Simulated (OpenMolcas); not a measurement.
# A workflow on Ge2SiH8 (SMILES [GeH3][SiH2][GeH3])

We compute the energy (HF/ANO-RCC-MB), then a single-point energy (CASSCF(2,2)/ANO-RCC-VDZP), then an energy scan (CASPT2(2,2)/ANO-RCC-VDZP), then the energy along one coordinate (SC-NEVPT2(2,2)/ANO-RCC-VDZP), then the energy along one coordinate (MC-PDFT[tPBE](2,2)/ANO-RCC-VDZP) of Ge2SiH8. 

Program for the calculation: OpenMolcas 26.06.

## (1) The structure to begin with

Ge2SiH8 has 11 atoms, charge 0, and is taken as a singlet. As SMILES, `[GeH3][SiH2][GeH3]`. Geometry: relaxed at PBE0-D4/def2-TZVP.

Bond lengths: Ge1–Si2 2.379 Å, Si2–Ge3 2.379 Å, Ge1–H4 1.538 Å, Ge1–H5 1.538 Å, Ge1–H6 1.538 Å, Si2–H7 1.489 Å, Si2–H8 1.489 Å, Ge3–H9 1.538 Å, Ge3–H10 1.538 Å, Ge3–H11 1.538 Å. Some angles: Ge1–Si2–Ge3 110.5°, Ge1–Si2–H7 109.5°, Ge1–Si2–H8 109.5°, Ge3–Si2–H7 109.5°, Ge3–Si2–H8 109.5°, Si2–Ge1–H4 111.3°, Si2–Ge1–H5 110.1°, Si2–Ge1–H6 110.1°, Si2–Ge3–H9 110.1°, Si2–Ge3–H10 110.1°.

## (2) The energy at HF/ANO-RCC-MB (DKH2) (run 1)

mol.xyz reads:

```xyz
11

Ge    -1.314800     1.329100    -0.648100
Si    -0.420300    -0.850100    -0.318100
Ge     1.631200    -0.735900     0.880400
H     -2.643400     1.277800    -1.421300
H     -0.321200     2.193400    -1.442700
H     -1.566300     2.008100     0.708900
H     -0.189900    -1.498600    -1.638400
H     -1.395700    -1.678400     0.443000
H      1.405900    -0.077200     2.251900
H      2.652000     0.110600     0.101200
H      2.227800    -2.135700     1.103800
```

step1.input reads:

```
&gateway
 coord=mol.xyz
 basis=ANO-RCC-MB
 group=NoSym

&seward

&scf
 prorbitals=0

&localisation
 occupied
 freeze
 pipek-mezey

&localisation
 fileorb=$Project.LocOrb
 virtual
 pipek-mezey
```

Launch:

```bash
$ export MOLCAS_MEM=1860
$ pymolcas step1.input > step1.log
```

The program printed, cut to the lines that bear on the results:

```text
--- Start Module: gateway ---
[...]
--- Stop Module: gateway /rc=_RC_ALL_IS_WELL_ ---
[...]
      Basis functions           53
[...]
       Convergence after   7 Iterations
[...]
::    Total SCF energy                              -4488.0724780603
[...]
      Total spin, S                                     0.0000000000
[...]
      Total electronic charge=   86.000000
      Total            charge=   -0.000000
[...]
      Dipole Moment (debye):
      Origin of the operator (angstrom)=    0.0642    0.1102    0.0456
                   X= -1.9728E-02               Y= -3.9068E-02               Z= -1.4883E-02           Total=  4.6228E-02
      Quadrupole Moment (debye*angstrom):
[...]
--- Start Module: localisation ---
[...]
--- Stop Module: localisation /rc=_RC_ALL_IS_WELL_ ---
--- Start Module: localisation ---
[...]
--- Stop Module: localisation /rc=_RC_ALL_IS_WELL_ ---
[...]
```

Run time: 8.7 s. Hardware: 1 thread of Intel Xeon 6975P-C (Granite Rapids), shared host; peak memory 0.41 GiB.

## (3) A single-point energy at CASSCF(2,2)/ANO-RCC-VDZP (DKH2, RICD fitting) (run 2)

mol.xyz is that of step 2.

step2.input reads:

```
&GATEWAY
  Coord = mol.xyz
  Basis = ANO-RCC-MB
  Group = NoSym

&SEWARD

&RASSCF
  FileOrb = $CurrDir/step1.LocOrb
  Alter = 2
  1 42 43
  1 44 45
  Spin = 1
  Nactel = 2 0 0
  Inactive = 42
  Ras2 = 2
  OrbListing = Nothing
>>> COPY $Project.RunFile RUNFIL1
>>> COPY $Project.RasOrb INPORB

&GATEWAY
  Coord = mol.xyz
  Basis = ANO-RCC-VDZP
  Group = NoSym
  RICD

&SEWARD
>>> COPY $Project.RunFile RUNFIL2

&EXPBAS

&RASSCF
  FileOrb = $Project.ExpOrb
  Spin = 1
  Nactel = 2 0 0
  Inactive = 42
  Ras2 = 2
  OrbListing = Nothing
```

Launch:

```bash
$ export MOLCAS_MEM=1860
$ pymolcas step2.input > step2.log
```

The program printed, cut to the lines that bear on the results:

```text
--- Start Module: gateway ---
[...]
      Basis functions           53
[...]
      Number of active orbitals                  2
[...]
      Spin quantum number                      0.0
[...]
      Active orbitals                            2
[...]
      Number of CSFs                             3
[...]
      Number of root(s) required                 1
[...]
      Convergence after 10 iterations
[...]
      printout of CI-coefficients larger than  0.05 for root  1
      energy=   -4488.079569
      conf/sym  11     Coeff  Weight
             1  20   0.99536 0.99075
             3  02  -0.09620 0.00925
      Natural orbitals and occupation numbers for root  1
      sym 1:   1.981493   0.018507
      ************************************************************************************************************************
      *                                                    Final results                                                     *
[...]
::    RASSCF root number  1 Total energy:  -4488.07956937
[...]
      Basis functions          112
[...]
      Convergence after 14 iterations
[...]
::    RASSCF root number  1 Total energy:  -4488.25123103
[...]
      Total electronic charge=   86.000000
      Total            charge=   -0.000000
[...]
```

It took 21 s on 1 thread of Intel Xeon 6975P-C (Granite Rapids), shared host; peak memory 0.41 GiB.

## (4) The energy along one coordinate at CASPT2(2,2)/ANO-RCC-VDZP (DKH2, RICD fitting, ipea shift 0.25 Eh, pt2 variant SS) (run 3)

step3.inp reads:

```
>>> COPY $CurrDir/step2.RasOrb $Project.RasOrb
>>> ForEach K in (1, 2, 3, 4, 5, 6, 7, 8, 9)

&GATEWAY
 Coord = $CurrDir/point$K.xyz
 Basis = ANO-RCC-VDZP
 Group = NoSym
 RICD

&SEWARD

&RASSCF
 FileOrb = $Project.RasOrb
 Spin = 1
 Nactel = 2 0 0
 Inactive = 42
 Ras2 = 2
 OrbListing = Nothing

&CASPT2
 Imaginary = 0.2
 Frozen = 23
>>> EndDo
```

Launch:

```bash
$ export MOLCAS_MEM=1860
$ pymolcas step3.inp > step3.log
```

The program printed:

```text
--- Start Module: gateway ---

                                              &GATEWAY

                       available to each process: 1.9 GB of memory, 1 thread

++    Symmetry information:
      ---------------------

                    Character Table for C1

                             E
                    a        1  x, y, xy, Rz, z, xz, Ry, yz, Rx, I
--

++    Basis set information:
      ----------------------

      Basis set label: GE.ANO-RCC...5S4P2D.

      Electronic valence basis set:
      ------------------
      Associated Effective Charge  32.000000 au
      Associated Actual Charge     32.000000 au
      Nuclear Model: Point charge

      Shell  nPrim  nBasis  Cartesian Spherical Contaminant
         s      20       5        X
         p      17       4        X
         d      11       2                 X

      Basis set label: SI.ANO-RCC...4S3P1D.

      Electronic valence basis set:
      ------------------
      Associated Effective Charge  14.000000 au
      Associated Actual Charge     14.000000 au
      Nuclear Model: Point charge

      Shell  nPrim  nBasis  Cartesian Spherical Contaminant
         s      17       4        X
         p      12       3        X
         d       5       1                 X

      Basis set label: GE.ANO-RCC...5S4P2D.

      Electronic valence basis set:
      ------------------
      Associated Effective Charge  32.000000 au
      Associated Actual Charge     32.000000 au
      Nuclear Model: Point charge

      Shell  nPrim  nBasis  Cartesian Spherical Contaminant
         s      20       5        X
         p      17       4        X
         d      11       2                 X

      Basis set label: H.ANO-RCC...2S1P.

      Electronic valence basis set:
      ------------------
      Associated Effective Charge   1.000000 au
      Associated Actual Charge      1.000000 au
      Nuclear Model: Point charge

      Shell  nPrim  nBasis  Cartesian Spherical Contaminant
         s       8       2        X
         p       4       1        X
--

++    Molecular structure info:
      -------------------------

                    ************************************************
                    **** Cartesian Coordinates / bohr, angstrom ****
                    ************************************************

     Center  Label                x              y              z                     x              y              z
        1      GE1             -2.315733       2.100209      -1.162429             -1.225433       1.111383      -0.615131
        2      SI2             -0.794252      -1.606456      -0.601122             -0.420300      -0.850100      -0.318100
        3      GE3              3.082521      -1.390649       1.663715              1.631200      -0.735900       0.880400
[... 7 lines of this table left out ...]
       11      H11              4.209932      -4.035888       2.085880              2.227800      -2.135700       1.103800

                    ***************************************
                    *    InterNuclear Distances / bohr    *
                    ***************************************

               1 GE1           2 SI2           3 GE3           4 H4            5 H5            6 H6
    1 GE1      0.000000
    2 SI2      4.045904        0.000000
    3 GE3      7.022416        4.495045        0.000000
    4 H4       2.906524        5.777437        9.615136        0.000000
[... 6 lines of this table left out ...]
   11 H11      9.528248        6.177700        2.906298       11.845082       10.223943       10.223780

               7 H7            8 H8            9 H9           10 H10          11 H11
    7 H7       0.000000
    8 H8       4.558319        0.000000
    9 H9       8.387785        6.990690        0.000000
   10 H10      6.992530        8.387750        4.710517        0.000000
   11 H11      7.012598        7.013795        4.717157        4.717135        0.000000

                    *******************************************
                    *    InterNuclear Distances / angstrom    *
                    *******************************************

               1 GE1           2 SI2           3 GE3           4 H4            5 H5            6 H6
    1 GE1      0.000000
    2 SI2      2.141000        0.000000
    3 GE3      3.716103        2.378675        0.000000
    4 H4       1.538066        3.057288        5.088111        0.000000
[... 6 lines of this table left out ...]
   11 H11      5.042131        3.269098        1.537946        6.268147        5.410278        5.410191

               7 H7            8 H8            9 H9           10 H10          11 H11
    7 H7       0.000000
    8 H8       2.412158        0.000000
    9 H9       4.438625        3.699314        0.000000
   10 H10      3.700288        4.438606        2.492698        0.000000
   11 H11      3.710907        3.711540        2.496212        2.496200        0.000000

                    **************************************
                    *    Valence Bond Angles / degree    *
                    **************************************
                          Atom centers                 Phi
                      4 H4       1 GE1      5 H5       108.49
                      4 H4       1 GE1      6 H6       108.48
                      5 H5       1 GE1      6 H6       108.26
                      7 H7       2 SI2      8 H8       108.20
                      9 H9       3 GE3     10 H10      108.26
                      9 H9       3 GE3     11 H11      108.49
                     10 H10      3 GE3     11 H11      108.48
--

            Nuclear Potential Energy            495.88121909 au

[... 142 lines left out ...]
      Convergence after 16 iterations
[... 12 lines left out ...]
      conf/sym  11     Coeff  Weight
[... 14 lines left out ...]
      RASSCF energy for state  1                  -4488.23025994
[... 42 lines left out ...]
      Dipole Moment (debye):
[... 137 lines left out ...]
      Imaginary shift                            0.20
[... 50 lines left out ...]
      Total energy:           -4488.8991923704
[... 302 lines left out ...]
                                         RASSCF iterations: Energy and convergence statistics
[... 22 lines left out ...]
      energy=   -4488.251239
[... 11 lines left out ...]
++    Final optimization conditions:
[... 17 lines left out ...]
      Von Neumann Entropy (Root   1) =  0.06943
[... 124 lines left out ...]
 ###    WARNING: User changed nr of frozen orbitals.                         ###
[... 88 lines left out ...]
      Reference energy:       -4488.2512388442
[... 233 lines left out ...]
      Nuclear repulsion energy =  457.52627631
[... 90 lines left out ...]
      printout of CI-coefficients larger than  0.05 for root  1
[... 9 lines left out ...]
      *                                                    Final results                                                     *
[... 19 lines left out ...]
::    RASSCF root number  1 Total energy:  -4488.24747981
[... 113 lines left out ...]
      Spin density orbitals for root   1 are written to the SPDORB.1 file
[... 98 lines left out ...]
  FINAL CASPT2 RESULT:
[... 29 lines left out ...]
::    CASPT2 Root  1     Total energy:  -4488.90550070
[... 297 lines left out ...]
      Note: transformation to natural orbitals
[... 8 lines left out ...]
      Natural orbitals and occupation numbers for root  1
[... 20 lines left out ...]
      Final state energy(ies):
[... 115 lines left out ...]
      Natural orbitals for root   1 are written to the RASORB.1 file
[... 72 lines left out ...]
 Compute H0 matrices for state    1
[... 33 lines left out ...]
      Reference weight:           0.84930
[... 321 lines left out ...]
      Convergence after 15 iterations
[... 12 lines left out ...]
      conf/sym  11     Coeff  Weight
[... 14 lines left out ...]
      RASSCF energy for state  1                  -4488.19418681
[... 42 lines left out ...]
      Dipole Moment (debye):
[... 137 lines left out ...]
      Imaginary shift                            0.20
[... 48 lines left out ...]
      Total energy:           -4488.8439057287
[... 304 lines left out ...]
                                         RASSCF iterations: Energy and convergence statistics
[... 22 lines left out ...]
      energy=   -4488.169502
[... 11 lines left out ...]
++    Final optimization conditions:
[... 17 lines left out ...]
      Von Neumann Entropy (Root   1) =  0.73213
[... 124 lines left out ...]
 ###    WARNING: User changed nr of frozen orbitals.                         ###
[... 86 lines left out ...]
      Reference energy:       -4488.1695021908
[... 238 lines left out ...]
      Nuclear repulsion energy =  362.26944813
[... 90 lines left out ...]
      printout of CI-coefficients larger than  0.05 for root  1
[... 9 lines left out ...]
      *                                                    Final results                                                     *
[... 19 lines left out ...]
::    RASSCF root number  1 Total energy:  -4488.15915026
[... 113 lines left out ...]
      Spin density orbitals for root   1 are written to the SPDORB.1 file
[... 95 lines left out ...]
  FINAL CASPT2 RESULT:
[... 30 lines left out ...]
::    CASPT2 Root  1     Total energy:  -4488.80365167
[... 297 lines left out ...]
      Note: transformation to natural orbitals
[... 8 lines left out ...]
      Natural orbitals and occupation numbers for root  1
[... 20 lines left out ...]
      Final state energy(ies):
[... 115 lines left out ...]
      Natural orbitals for root   1 are written to the RASORB.1 file
[... 72 lines left out ...]
 Compute H0 matrices for state    1
[... 31 lines left out ...]
      Reference weight:           0.85205
[... 313 lines left out ...]
      Convergence after  6 iterations
[... 12 lines left out ...]
      conf/sym  11     Coeff  Weight
[... 14 lines left out ...]
      RASSCF energy for state  1                  -4488.15647393
[... 42 lines left out ...]
      Dipole Moment (debye):
[... 64 lines left out ...]
      NBO located      1.003 non-bonded electrons on atom GE3
      NBO located      0.998 non-bonded electrons on atom GE3
      NBO located      0.998 non-bonded electrons on atom GE3
      NBO located      0.998 non-bonded electrons on atom GE3
      NBO located      1.001 non-bonded electrons on atom GE3
      NBO located      1.000 non-bonded electrons on atom GE3
      NBO located      1.000 non-bonded electrons on atom GE3
      NBO located      1.000 non-bonded electrons on atom GE3
      NBO located      1.000 non-bonded electrons on atom GE3
      NBO located      1.000 non-bonded electrons on atom GE3
      NBO located      1.000 non-bonded electrons on atom GE3
      NBO located      1.000 non-bonded electrons on atom GE3
      The remaining   12.914 electrons are to be considered as diffuse
--

--

      Average orbitals are written to the RASORB file
      Natural orbitals for root   1 are written to the RASORB.1 file
      Spin density orbitals for root   1 are written to the SPDORB.1 file

--- Stop Module: rasscf /rc=_RC_ALL_IS_WELL_ ---
--- Module rasscf spent 2 seconds ---

--- Start Module: caspt2 ---

                                              &CASPT2

                       available to each process: 1.9 GB of memory, 1 thread

 ###############################################################################
 ###    WARNING: User changed nr of frozen orbitals.                         ###
 ###############################################################################

++    Wave function specifications:
      -----------------------------

      Number of closed shell electrons          38
      Number of electrons in active shells       2
      Max number of holes in RAS1 space          0
      Max number of electrons in RAS3 space      0
      Number of inactive orbitals               19
      Number of active orbitals                  2
      Number of secondary orbitals              68
      Spin quantum number                      0.0
      State symmetry                             1
      Number of CSFs                             3
      Number of CASSCF root(s) available         1
      CASPT2 state passed to geometry opt.       1
      A file JOBMIX will be created
      This is a CASSCF or RASSCF reference function
--

++    Orbital specifications:
      -----------------------

      Symmetry species                           1
                                                 a
      Frozen orbitals                           23
      Inactive orbitals                         19
      Active orbitals                            2
      Secondary orbitals                        68
      Deleted orbitals                           0
      Number of basis functions                112
--

++    CASPT2 specifications:
      ----------------------

      Type of calculation                        SS-CASPT2
      Fock operator                              state-specific
      IPEA shift                                 0.25
      Real shift                                 0.00
      Imaginary shift                            0.20
      The input orbitals will be transformed to quasi-canonical
--

--------------------------------------------------------------------------------
 Estimated memory requirements:
  POLY3 :                   250070
  RHS:                     1173164
  SIGMA :                  1141480
  PRPCTL:                        0
 Available workspace:    232483608

++ CASPT2 computation for group   1

********************************************************************************
 Multi-State initialization phase begins for group   1
--------------------------------------------------------------------------------
********************************************************************************
 Compute H0 matrices for state    1
--------------------------------------------------------------------------------
--------------------------------------------------------------------------------
 H0 matrices have been computed.

********************************************************************************
  CASPT2 EQUATION SOLUTION
--------------------------------------------------------------------------------

  Total nr of CASPT2 parameters:
   Before reduction:     1081175
   After  reduction:     1067964

 Variance of |WF0>:       3.7319595204

 The contributions to the second order correlation energy in atomic units.
-----------------------------------------------------------------------------------------------------------------------------
  IT.      VJTU        VJTI        ATVX        AIVX        VJAI        BVAT        BJAT        BJAI        TOTAL       RNORM
-----------------------------------------------------------------------------------------------------------------------------
   1     0.000000   -0.000001    0.000000   -0.005070   -0.010045   -0.000006   -0.033138   -0.591998   -0.640259    0.000814
   2     0.000000   -0.000001    0.000000   -0.005103   -0.010049   -0.000006   -0.033151   -0.592011   -0.640321    0.000077
   3     0.000000   -0.000001    0.000000   -0.005103   -0.010049   -0.000006   -0.033151   -0.592010   -0.640320    0.000005
-----------------------------------------------------------------------------------------------------------------------------

  FINAL CASPT2 RESULT:

      Reference energy:       -4488.1564739320
      E2 (Non-variational):      -0.6403195007
      Shift correction:          -0.0029808765
      E2 (Variational):          -0.6433003772
      Total energy:           -4488.7997743092
      Residual norm:              0.0000004264
      Reference weight:           0.85206

      Contributions to the CASPT2 correlation energy
      Active & Virtual Only:         -0.0000063745
      One Inactive Excited:          -0.0382536137
      Two Inactive Excited:          -0.6020595125

++ Denominators, etc.
--------------------------------------------------------------------------------------------------------------
 Report on small energy denominators, large coefficients, and large energy contributions.
CASE  SYMM ACTIVE-MIX  NON-ACTIVE INDICES          DENOMINATOR     RHS VALUE       COEFFICIENT     CONTRIBUTION
BJAIP    1  Se1.051 In1.039 Se1.051 In1.039         1.31761200      0.03645471     -0.02704428     -0.00098589
BJAIP    1  Se1.059 In1.039 Se1.059 In1.039         1.69898567      0.04470846     -0.02595708     -0.00116050
BJAIP    1  Se1.062 In1.039 Se1.062 In1.039         1.80045178      0.05197338     -0.02843192     -0.00147770
[... 9 lines of this table left out ...]
BJAIM    1  Se1.106 In1.032 Se1.106 In1.033         8.76280413      0.23162087     -0.02641851     -0.00611908
--

   (Skipping property calculation,
    use PROP keyword to activate)
--

  Total CASPT2 energies:
::    CASPT2 Root  1     Total energy:  -4488.79977431

  A NEW JOBIPH FILE NAMED 'JOBMIX' IS PREPARED.
********************************************************************************
--- Stop Module: caspt2 /rc=_RC_ALL_IS_WELL_ ---
--- Module caspt2 spent 1 second ---

>>> END FOREACH

.##################.
.# Happy landing! #.
.##################.

    Timing: Wall=130.27 User=118.38 System=11.66
```

Wall time 2.2 min (1 thread of Intel Xeon 6975P-C (Granite Rapids), shared host); peak memory 0.27 GiB.

The scan, from its lowest point:

```
Si2–Ge1 (Å)  energy (kJ/mol)
      2.141             38.3
      2.379              0.0
      2.617             21.7
      2.973             91.0
      3.449            183.4
      4.044            256.2
      4.757            289.1
      5.709            298.1
      7.136            299.3
```

[end of part 1 of 3]
